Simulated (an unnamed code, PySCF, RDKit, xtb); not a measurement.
# Isomers of C4H6F2OS, a sample narrowed down, part 2 of 3

A sample of isomers of C4H6F2OS is drawn. Aim: find which of them has the lowest free energy at 298.15 K, then its properties. The sample is small against all isomers, and the most stable one of this formula need not be in it.

xtb, the unnamed code and PySCF; isolated molecules.

## 6. After refinement

| label | spin | r2SCAN-D4/def2-SVP (kcal/mol) | PBE0-D3(BJ)/def2-SVP, relaxed (kcal/mol) | time |
| --- | --- | --- | --- | --- |
| c769a | singlet | 0.0 | 0.0 | 18 s |
| c004b | singlet | 5.1 | 5.4 | 48 s |
| c160a | singlet | 11.3 | 11.1 | 27 s |
| c856c | singlet | 13.8 | 13.8 | 24 s |
| c361a | singlet | 18.0 | 18.0 | 34 s |

c769a: Bond lengths: C1–C2 1.497 Å, C2–C3 1.535 Å, C3–C4 1.523 Å, C4–F5 1.360 Å, C4–F6 1.341 Å, C2–O7 1.206 Å, C3–S8 1.813 Å, C1–H9 1.102 Å, C1–H10 1.101 Å, C1–H11 1.097 Å, C3–H12 1.101 Å, S8–H13 1.354 Å, C4–H14 1.104 Å. Some angles: C1–C2–C3 116.3°, C1–C2–O7 123.6°, C3–C2–O7 120.1°, C2–C3–C4 109.2°, C2–C3–S8 111.3°, C4–C3–S8 111.4°, C3–C4–F5 109.1°, C3–C4–F6 110.5°, F5–C4–F6 107.5°, C2–C1–H9 109.4°.

c004b: Bond lengths: C1–C2 1.494 Å, C3–C4 1.507 Å, C4–F5 1.349 Å, C4–F6 1.347 Å, C2–O7 1.332 Å, C3–O7 1.410 Å, C2–S8 1.633 Å, C1–H9 1.102 Å, C1–H10 1.094 Å, C1–H11 1.102 Å, C3–H12 1.102 Å, C3–H13 1.102 Å, C4–H14 1.104 Å. Some angles: C1–C2–O7 110.1°, C1–C2–S8 125.5°, O7–C2–S8 124.4°, C3–C4–F5 108.2°, C3–C4–F6 110.3°, F5–C4–F6 108.3°, C4–C3–O7 107.1°, C2–O7–C3 119.2°, C2–C1–H9 109.4°, C2–C1–H10 110.7°.

c160a: Bond lengths: C1–C2 1.502 Å, C2–C3 1.516 Å, C4–F5 1.346 Å, C4–F6 1.353 Å, C1–O7 1.202 Å, C3–S8 1.814 Å, C4–S8 1.798 Å, C1–H9 1.121 Å, C2–H10 1.105 Å, C2–H11 1.103 Å, C3–H12 1.099 Å, C3–H13 1.100 Å, C4–H14 1.103 Å. Some angles: C1–C2–C3 112.9°, C2–C1–O7 124.4°, C2–C3–S8 114.5°, F5–C4–F6 106.4°, F5–C4–S8 111.9°, F6–C4–S8 112.7°, C3–S8–C4 99.7°, C1–C2–H10 107.7°, C1–C2–H11 108.4°, C3–C2–H10 111.2°.

c856c: Bond lengths: C1–C2 1.514 Å, C2–C3 1.503 Å, C1–F5 1.371 Å, C4–F6 1.340 Å, C3–O7 1.326 Å, C4–O7 1.408 Å, C3–S8 1.633 Å, C1–H9 1.102 Å, C1–H10 1.103 Å, C2–H11 1.105 Å, C2–H12 1.097 Å, C4–H13 1.103 Å, C4–H14 1.103 Å. Some angles: C1–C2–C3 113.4°, C2–C1–F5 109.9°, C2–C3–O7 110.6°, C2–C3–S8 124.8°, O7–C3–S8 124.5°, F6–C4–O7 106.0°, C3–O7–C4 119.0°, C1–C2–H11 108.4°, C1–C2–H12 111.0°, C3–C2–H11 107.9°.

## 7. Harmonic analysis of the finalists

The lowest few in one piece go on as finalists (c856c, c361a drop out). In this search the thermal terms come from GFN2-xTB at its own nearest minimum. The first, c769a:

Contents of start.xyz:

```xyz
14
c769a
C     -1.184219    -2.087119     0.418031
C     -0.087104    -1.624256    -0.488717
C      0.169026    -0.111591    -0.530149
C      1.344679     0.222577     0.378936
F      1.104274    -0.279895     1.619174
F      1.480243     1.551558     0.500493
O      0.601240    -2.371603    -1.138064
S      0.460627     0.461409    -2.225654
H     -2.144852    -1.671718     0.072881
H     -1.006703    -1.696823     1.431846
H     -1.230912    -3.182660     0.429466
H     -0.700540     0.440313    -0.141803
H      1.124810    -0.666793    -2.570796
H      2.288703    -0.209150     0.004251
```

Run with:

```
$ xtb start.xyz --gfn 2 --ohess tight
```

What it wrote, shortened:

```text
[...]
         ::                     SUMMARY                     ::
         :::::::::::::::::::::::::::::::::::::::::::::::::::::
         :: total energy             -28.386618936359 Eh    ::
         :: gradient norm              0.000138541556 Eh/a0 ::
         :: HOMO-LUMO gap              2.705627133077 eV    ::
         ::.................................................::
         :: SCC energy               -28.587867222733 Eh    ::
         :: -> isotropic ES            0.053672194469 Eh    ::
         :: -> anisotropic ES          0.000023492030 Eh    ::
         :: -> anisotropic XC         -0.003997508934 Eh    ::
         :: -> dispersion             -0.009922806127 Eh    ::
         :: repulsion energy           0.201248286374 Eh    ::
         :: add. restraining           0.000000000000 Eh    ::
         :: total charge               0.000000000000 e     ::
         :::::::::::::::::::::::::::::::::::::::::::::::::::::
[...]
          | TOTAL ENERGY              -28.386618936363 Eh   |
          | TOTAL ENTHALPY            -28.282894172751 Eh   |
          | TOTAL FREE ENERGY         -28.328374080676 Eh   |
          | GRADIENT NORM               0.000138500205 Eh/α |
[...]
```

## 8. Thermal terms of the finalists

As xtb prints them, at 298.15 K, with its own treatment of low modes:

| label | SMILES | spin | lowest mode (cm⁻¹) | zero-point (kcal/mol) | G − E (kcal/mol) |
| --- | --- | --- | --- | --- | --- |
| c769a | CC(=O)[C@H](S)C(F)F | singlet | 43 | 58.6 | 36.5 |
| c004b | CC(=S)OCC(F)F | singlet | 28 | 60.5 | 38.2 |
| c160a | O=CCCSC(F)F | singlet | 29 | 59.8 | 37.6 |

## 9. Last filter: a higher level

Single points at CCSD(T)/def2-SVP + MP2/def2-TZVPP - MP2/def2-SVP on the refined geometries decide the order.

c769a, CCSD(T)/def2-SVP:

Contents of input.yaml:

```yaml
crystal:
  periodic: [false, false, false]
  atoms:
    - symbol: C
      position_ang: [-1.184219, -2.087119, 0.418031]
    - symbol: C
      position_ang: [-0.087104, -1.624256, -0.488717]
    - symbol: C
      position_ang: [0.169026, -0.111591, -0.530149]
    - symbol: C
      position_ang: [1.344679, 0.222577, 0.378936]
    - symbol: F
      position_ang: [1.104274, -0.279895, 1.619174]
    - symbol: F
      position_ang: [1.480243, 1.551558, 0.500493]
    - symbol: O
      position_ang: [0.601240, -2.371603, -1.138064]
    - symbol: S
      position_ang: [0.460627, 0.461409, -2.225654]
    - symbol: H
      position_ang: [-2.144852, -1.671718, 0.072881]
    - symbol: H
      position_ang: [-1.006703, -1.696823, 1.431846]
    - symbol: H
      position_ang: [-1.230912, -3.182660, 0.429466]
    - symbol: H
      position_ang: [-0.700540, 0.440313, -0.141803]
    - symbol: H
      position_ang: [1.124810, -0.666793, -2.570796]
    - symbol: H
      position_ang: [2.288703, -0.209150, 0.004251]
basis:
  gaussian:
    orbitals: def2-SVP
correlation:
  method: ccsd_t
  frozen_orbitals: {H: 0, S: 5, C: 1, O: 1, F: 1}
```

Run with:

```
$ dft run input.yaml --threads 4 --pin off --max-ram 7830MiB --events-out events.jsonl --progress --plain --runs-dir runs
```

What it wrote, shortened:

```text
Warning: RAYON_NUM_THREADS=4 ignored (pool sized by the plan → 4); use --threads N
Functional definition: HF
  name "HF"
[...]
1442 factors; integrals over basis functions are off by at most 1.5e-3 eV
[...]
mean field -22470.42869991 eV, -825.7730237180 hartree, gradient 2.0e-6 eV, S^2 0.000000; 0 other end points of the search recorded, 0 dependent functions left out
12 core orbitals not correlated: weight in the atoms' cores, before any rotation towards them, 1.000 or more for the frozen orbitals, at most 0.000 for the correlated occupied ones
reference -22470.42869991 eV, -825.7730237180 hartree; 24, 24 occupied and 110, 110 virtual orbitals, 1442 factors
second order -33.24607852 eV of doubles, -0.00000000 eV of singles
cycle   1  -33.75202798 eV  change   -5.1e-1 eV  update   1.4e-1
[...]
cycle  10  -34.79117913 eV  change   -3.1e-5 eV  update   3.4e-5
perturbative correction -0.99502108 eV, -0.0365663503 hartree
Total energy: -22506.21490012 eV, -827.0881423190 hartree
```

Wall time 41 s (4 threads of Arm Neoverse V2, shared host); peak memory 1.4 GiB.

## 10. c769a at MP2/def2-TZVPP

Changes to input.yaml since step 9:

```diff
@@ -32,6 +32,3 @@
 basis:
-  gaussian:
-    orbitals: def2-SVP
-correlation:
-  method: ccsd_t
-  frozen_orbitals: {H: 0, S: 5, C: 1, O: 1, F: 1}
+  gaussian: {orbitals: def2-TZVPP}
+correlation: {method: mp2, frozen_orbitals: {H: 0, S: 5, C: 1, O: 1, F: 1}}
```

Run with:

```
$ dft run input.yaml --threads 4 --pin off --max-ram 7830MiB --events-out events.jsonl --progress --plain --runs-dir runs
```

What it wrote, shortened:

```text
Warning: RAYON_NUM_THREADS=4 ignored (pool sized by the plan → 4); use --threads N
[... 2 set-up lines as earlier in the session ...]
[...]
2107 factors; integrals over basis functions are off by at most 1.0e-3 eV
[...]
mean field -22488.17189505 eV, -826.4250741127 hartree, gradient 5.4e-6 eV, S^2 0.000000; 0 other end points of the search recorded, 0 dependent functions left out
12 core orbitals not correlated: weight in the atoms' cores, before any rotation towards them, 1.000 or more for the frozen orbitals, at most 0.000 for the correlated occupied ones
reference -22488.17189505 eV, -826.4250741127 hartree; 24, 24 occupied and 307, 307 virtual orbitals, 2107 factors
second order -42.48537087 eV of doubles, -0.00000000 eV of singles
Total energy: -22530.65726592 eV, -827.9863826947 hartree
```

Run time: 9.6 s. Hardware: 4 threads of Arm Neoverse V2, shared host; peak memory 1.3 GiB.

## 11. c004b at CCSD(T)/def2-SVP

Contents of input.yaml:

```yaml
crystal:
  periodic: [false, false, false]
  atoms:
    - {symbol: C, position_ang: [1.024044, 2.517731, 1.174928]}
    - {symbol: C, position_ang: [0.041875, 1.467999, 1.580895]}
    - {symbol: C, position_ang: [-1.078941, -0.438069, 0.742742]}
    - {symbol: C, position_ang: [-1.111839, -1.204715, -0.554515]}
    - {symbol: F, position_ang: [-2.036733, -2.180688, -0.443694]}
    - {symbol: F, position_ang: [0.084225, -1.778989, -0.788926]}
    - {symbol: O, position_ang: [-0.188709, 0.640027, 0.563928]}
    - {symbol: S, position_ang: [-0.656208, 1.339878, 3.051203]}
    - {symbol: H, position_ang: [1.962910, 2.037771, 0.855609]}
    - {symbol: H, position_ang: [1.217903, 3.206963, 2.002498]}
    - {symbol: H, position_ang: [0.634369, 3.072007, 0.306176]}
    - {symbol: H, position_ang: [-2.086146, -0.073200, 1.000157]}
    - {symbol: H, position_ang: [-0.740800, -1.095270, 1.560323]}
    - {symbol: H, position_ang: [-1.364836, -0.564933, -1.418395]}
basis:
  gaussian:
    orbitals: def2-SVP
correlation:
  method: ccsd_t
  frozen_orbitals: {H: 0, S: 5, C: 1, O: 1, F: 1}
```

Run with:

```
$ dft run input.yaml --threads 4 --pin off --max-ram 7830MiB --events-out events.jsonl --progress --plain --runs-dir runs
```

What it wrote, shortened:

```text
Warning: RAYON_NUM_THREADS=4 ignored (pool sized by the plan → 4); use --threads N
[... 2 set-up lines as earlier in the session ...]
[...]
1444 factors; integrals over basis functions are off by at most 1.4e-3 eV
[...]
mean field -22470.20208379 eV, -825.7646957293 hartree, gradient 3.3e-6 eV, S^2 0.000000; 0 other end points of the search recorded, 0 dependent functions left out
12 core orbitals not correlated: weight in the atoms' cores, before any rotation towards them, 1.000 or more for the frozen orbitals, at most 0.000 for the correlated occupied ones
reference -22470.20208379 eV, -825.7646957293 hartree; 24, 24 occupied and 110, 110 virtual orbitals, 1444 factors
second order -33.13146365 eV of doubles, -0.00000000 eV of singles
cycle   1  -33.61716324 eV  change   -4.9e-1 eV  update   1.4e-1
[...]
cycle  10  -34.66384463 eV  change   -3.1e-5 eV  update   3.0e-5
perturbative correction -1.01274730 eV, -0.0372177768 hartree
Total energy: -22505.87867572 eV, -827.0757863004 hartree
```

Run time: 40 s. Hardware: 4 threads of Arm Neoverse V2, shared host; peak memory 1.4 GiB.

## 12. Free energies and the winner

Energies in kcal/mol from c769a; G adds the thermal terms to the CCSD(T)/def2-SVP + MP2/def2-TZVPP - MP2/def2-SVP energy. The columns left of the relaxed level are at the tight-binding geometries.

| label | SMILES | spin | GFN2-xTB | HF/STO-3G | r2SCAN-D4/def2-SVP | PBE0-D3(BJ)/def2-SVP | HF/def2-SVP | MP2/def2-SVP | CCSD(T)/def2-SVP + MP2/def2-TZVPP - MP2/def2-SVP | G | share at equilibrium | T1 |
| --- | --- | --- | --- | --- | --- | --- | --- | --- | --- | --- | --- | --- |
| c769a | CC(=O)[C@H](S)C(F)F | singlet | 0.0 | 0.0 | 0.0 | 0.0 | 0.0 | 0.0 | 0.0 | 0.0 | 100.0 % | 0.013 |
| c004b | CC(=S)OCC(F)F | singlet | -3.7 | 4.2 | 5.1 | 5.4 | 5.2 | 7.9 | 5.9 | 7.5 | < 0.1 % | 0.015 |
| c160a | O=CCCSC(F)F | singlet | 11.7 | -1.6 | 11.3 | 11.1 | 11.4 | 12.6 | 10.5 | 11.6 | < 0.1 % | 0.013 |

Lowest found: c769a, `CC(=O)[C@H](S)C(F)F`, a singlet. Bond lengths: C1–C2 1.497 Å, C2–C3 1.535 Å, C3–C4 1.523 Å, C4–F5 1.360 Å, C4–F6 1.341 Å, C2–O7 1.206 Å, C3–S8 1.813 Å, C1–H9 1.102 Å, C1–H10 1.101 Å, C1–H11 1.097 Å, C3–H12 1.101 Å, S8–H13 1.354 Å, C4–H14 1.104 Å. Some angles: C1–C2–C3 116.3°, C1–C2–O7 123.6°, C3–C2–O7 120.1°, C2–C3–C4 109.2°, C2–C3–S8 111.3°, C4–C3–S8 111.4°, C3–C4–F5 109.1°, C3–C4–F6 110.5°, F5–C4–F6 107.5°, C2–C1–H9 109.4°.

```xyz
14

C    -1.1842   -2.0871    0.4180
C    -0.0871   -1.6243   -0.4887
C     0.1690   -0.1116   -0.5301
C     1.3447    0.2226    0.3789
F     1.1043   -0.2799    1.6192
F     1.4802    1.5516    0.5005
O     0.6012   -2.3716   -1.1381
S     0.4606    0.4614   -2.2257
H    -2.1449   -1.6717    0.0729
H    -1.0067   -1.6968    1.4318
H    -1.2309   -3.1827    0.4295
H    -0.7005    0.4403   -0.1418
H     1.1248   -0.6668   -2.5708
H     2.2887   -0.2092    0.0043
```

## 13. Density, orbitals and dipole (PBE0/def2-SVPD)

Contents of input.yaml:

```yaml
crystal:
  periodic: [false, false, false]
  atoms:
    - {symbol: C, position_ang: [-1.184219, -2.087119, 0.418031]}
    - {symbol: C, position_ang: [-0.087104, -1.624256, -0.488717]}
    - {symbol: C, position_ang: [0.169026, -0.111591, -0.530149]}
    - {symbol: C, position_ang: [1.344679, 0.222577, 0.378936]}
    - {symbol: F, position_ang: [1.104274, -0.279895, 1.619174]}
    - {symbol: F, position_ang: [1.480243, 1.551558, 0.500493]}
    - {symbol: O, position_ang: [0.601240, -2.371603, -1.138064]}
    - {symbol: S, position_ang: [0.460627, 0.461409, -2.225654]}
    - {symbol: H, position_ang: [-2.144852, -1.671718, 0.072881]}
    - {symbol: H, position_ang: [-1.006703, -1.696823, 1.431846]}
    - {symbol: H, position_ang: [-1.230912, -3.182660, 0.429466]}
    - {symbol: H, position_ang: [-0.700540, 0.440313, -0.141803]}
    - {symbol: H, position_ang: [1.124810, -0.666793, -2.570796]}
    - {symbol: H, position_ang: [2.288703, -0.209150, 0.004251]}
basis:
  gaussian:
    orbitals: def2-SVPD
hamiltonian:
  xc: pbe0
output: {forces: true, orbitals: {seedname: orbitals}}
```

Run with:

```
$ dft run input.yaml --threads 4 --pin off --max-ram 7830MiB --events-out events.jsonl --progress --plain --runs-dir runs
```

What it wrote, shortened:

```text
Warning: RAYON_NUM_THREADS=4 ignored (pool sized by the plan → 4); use --threads N
[... 2 set-up lines as earlier in the session ...]
[...]
1890 factors; their error is unknown
[...]
mean field -22534.63600165 eV, -828.1325985356 hartree, gradient 1.7e-5 eV, S^2 0.000000; 0 other end points of the search recorded, 0 dependent functions left out
[...]
reference -22534.63604765 eV, -828.1326002263 hartree; 36, 36 occupied and 188, 188 virtual orbitals, 1890 factors
[...]
Atom 9 at    -1.006703    -1.696823     1.431846 Å, force    -0.038572    -0.019308    -0.027900 eV/Å
Atom 10 at    -1.230912    -3.182660     0.429466 Å, force    -0.010554     0.062235     0.004655 eV/Å
Atom 11 at    -0.700540     0.440313    -0.141803 Å, force     0.015707    -0.037968    -0.020846 eV/Å
Atom 12 at     1.124810    -0.666793    -2.570796 Å, force     0.003151     0.009689    -0.068875 eV/Å
Atom 13 at     2.288703    -0.209150     0.004251 Å, force    -0.037812     0.072287     0.083988 eV/Å
Dipole moment:    -0.342326    -0.127900     0.164522 e Å
```

Wall time 6.6 s (4 threads of Arm Neoverse V2, shared host); peak memory 0.82 GiB.

## 14. Electronic excitations (TD-PBE0/def2-SVPD)

An in-house driver calls PySCF's response routines at TD-PBE0/def2-SVPD; it has no typed input.

What it wrote:

```text
coarse grid: 12952 points
cycle   1  E = -827.8576843036  dE =  1.082e+00  |g| = 9.435e-01  |ddm| = 5.262e+00
cycle   2  E = -827.3670486790  dE =  4.906e-01  |g| = 1.860e+00  |ddm| = 3.743e+00
cycle   3  E = -828.0202393883  dE = -6.532e-01  |g| = 2.350e-01  |ddm| = 3.055e+00
cycle   4  E = -828.0306746675  dE = -1.044e-02  |g| = 8.082e-02  |ddm| = 3.720e-01
cycle   5  E = -828.0317656838  dE = -1.091e-03  |g| = 2.021e-02  |ddm| = 1.032e-01
cycle   6  E = -828.0318490974  dE = -8.341e-05  |g| = 4.903e-03  |ddm| = 3.636e-02
cycle   7  E = -828.0318538808  dE = -4.783e-06  |g| = 1.368e-03  |ddm| = 9.198e-03
final grid: 123232 points
cycle   8  E = -828.1326031637  dE = -2.497e-05  |g| = 1.330e-02  |ddm| = 1.331e-01
cycle   9  E = -828.1325123532  dE =  9.081e-05  |g| = 2.522e-02  |ddm| = 4.301e-02
cycle  10  E = -828.1326387381  dE = -1.264e-04  |g| = 2.606e-03  |ddm| = 3.007e-02
cycle  11  E = -828.1326401914  dE = -1.453e-06  |g| = 3.760e-04  |ddm| = 4.471e-03
cycle  12  E = -828.1326402158  dE = -2.441e-08  |g| = 1.465e-04  |ddm| = 8.107e-04
cycle  13  E = -828.1326402201  dE = -4.298e-09  |g| = 3.051e-05  |ddm| = 2.618e-04
cycle  14  E = -828.1326402203  dE = -2.319e-10  |g| = 5.433e-06  |ddm| = 7.958e-05
converged SCF energy = -828.1326402203

Static polarisability (au): isotropic 73.330, principal 64.744 71.745 83.501

Singlet excitations
state   eV       nm        f      main configurations
  1   4.2934    288.8   0.00218   H->L 0.65, H-1->L 0.33
  2   4.8258    256.9   0.00061   H-1->L 0.64, H->L 0.33
  3   6.1620    201.2   0.00187   H->L+1 0.76, H->L+3 0.12
  4   6.5910    188.1   0.03518   H->L+2 0.95
  5   7.0179    176.7   0.01245   H->L+3 0.76, H->L+1 0.13
  6   7.1543    173.3   0.01037   H-2->L 0.83, H-1->L+1 0.08
  7   7.3510    168.7   0.03557   H-1->L+1 0.45, H->L+4 0.40
  8   7.5255    164.8   0.03751   H->L+4 0.51, H-1->L+1 0.32

Triplet excitations (Tamm-Dancoff, eV): 3.7714 4.4955 5.7260
```

The roots found:

| excited state | energy (eV) | strength |
| --- | --- | --- |
| 1 | 4.293 | 0.0022 |
| 2 | 4.826 | 0.0006 |
| 3 | 6.162 | 0.0019 |
| 4 | 6.591 | 0.0352 |
| 5 | 7.018 | 0.0124 |
| 6 | 7.154 | 0.0104 |
| 7 | 7.351 | 0.0356 |
| 8 | 7.526 | 0.0375 |

(Part 2 of 3 ends here.)
